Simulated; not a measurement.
# Tb3InOs: from a guess to a relaxed structure

Where does this trial cell of Tb3InOs go when cell and atoms are let free?

Program: an electronic-structure code. Level of theory: DFT PBE, scalar-relativistic, plane waves, PAW; 4f electrons in the core of a trivalent norm-conserving potential. These are calculated values, not measurements.

**1. The starting structure**

The structure is cubic, space group Pm-3m (No. 221). Conventional cell: a = 4.191 Å, b = 4.191 Å, c = 4.191 Å, α = 90.00°, β = 90.00°, γ = 90.00°. Tb (site symmetry 4/mmm) is surrounded by 2 In at 2.10 Å. In (site symmetry m-3m) is surrounded by 6 Tb at 2.10 Å. Os (site symmetry m-3m) has 12 Tb at 2.96 Å in its first shell of neighbours.

Coordinates:

```xyz
5
Lattice="4.1912 0.0000 0.0000 0.0000 4.1912 0.0000 0.0000 0.0000 4.1912" Properties=species:S:1:pos:R:3 pbc="T T T"
Tb    2.0956    0.0000    0.0000
Tb    0.0000    2.0956    0.0000
Tb    0.0000    0.0000    2.0956
In    0.0000    0.0000    0.0000
Os    2.0956    2.0956    2.0956
```

Recipe of the guess: random cell by space group and Wyckoff sites (Pm-3m, No. 221). The dimensions are guesses.

**2. The guess as it stands, on a coarse mesh**

Contents of input.yaml:

```yaml
crystal:
  lattice:
    - [4.19124777, 0.0, 0.0]
    - [0.0, 4.19124777, 0.0]
    - [0.0, 0.0, 4.19124777]
  atoms:
    - { symbol: Tb, position: [0.5, 0.0, 0.0] }
    - { symbol: Tb, position: [0.0, 0.5, 0.0] }
    - { symbol: Tb, position: [0.0, 0.0, 0.5] }
    - { symbol: In, position: [0.0, 0.0, 0.0] }
    - { symbol: Os, position: [0.5, 0.5, 0.5] }
basis:
  ecutwfc: 690
kpoints:
  mp_grid: { grid: [4, 4, 4] }
hamiltonian:
  xc: pbe
  pseudopotentials:
    kind: paw
    paw: { Tb: "pseudopotentials/pbe/nc/lanthanide_3plus/Tb.nc.paw" }
scf:
  occupations: { method: gaussian, width: 0.1 }
  lower_state_search: "off"
output:
  forces: true
  stress: true
  eigenvalues: true
```

The run is started by

```console
> dft run input.yaml --threads 1 --pin off --max-ram 2560MiB --backend cpu --events-out ev --progress --plain --runs-dir out
```

The log of the run (excerpt; [...] marks lines left out):

```text
Warning: RAYON_NUM_THREADS=1 ignored (pool sized by the plan → 1); use --threads N
Tb: read from a norm-conserving record beside PAW files; such a site has no one-centre terms, and under a hybrid no exact exchange with its core (scaled_semilocal), whatever hamiltonian.pseudopotentials.frozen_core_exchange says
[...]
Pseudopotentials: kind: paw
Pseudopotential: Tb, nc, valence charge 11, recommended cutoff 680.284656 eV (normal), <dir>
Pseudopotential: In, paw, valence charge 13, recommended cutoff 420 eV (normal), In.paw
Pseudopotential: Os, paw, valence charge 16, recommended cutoff 420 eV (normal), Os.paw
Functional definition: PBE
[...]
Crystal: 5 atoms, lattice volume = 73.626 Å³
[...]
SCF converged after 8 iterations
Free energy (F): -20429.596461 eV
[...]
E sigma→0 (E₀):  -20429.575545 eV
Entropy (-TS):   -0.041831 eV (-8.366 meV/atom)
Fermi energy:    23.163038 eV
[...]
--- Forces (eV/Å), atoms counted from 1 ---
  atom   1  Tb     0.00000000    -0.00000000     0.00000000
  atom   2  Tb     0.00000000     0.00000000     0.00000000
  atom   3  Tb     0.00000000    -0.00000000     0.00000000
  atom   4  In     0.00000000     0.00000000     0.00000000
  atom   5  Os     0.00000000     0.00000000    -0.00000000
[...]
--- Stress (GPa, compression-positive) ---
      188.655743      -0.000000       0.000000
       -0.000000     188.655743       0.000000
        0.000000      -0.000000     188.655743
  P = ⅓ Tr σ = 188.6557 GPa (1886.557 kbar)
--- Band table (eV; the first three rows and the last of 10) ---
[...]
```

Wall time 5.2 s (1 thread of Intel Xeon at 2.70GHz, shared host); peak memory 0.41 GiB.

From the probe: pressure 188.7 GPa, largest force 0.00 eV/Å, gap on this mesh none (metal). A cheap, loose relaxation comes first.

[end of part 1 of 4]
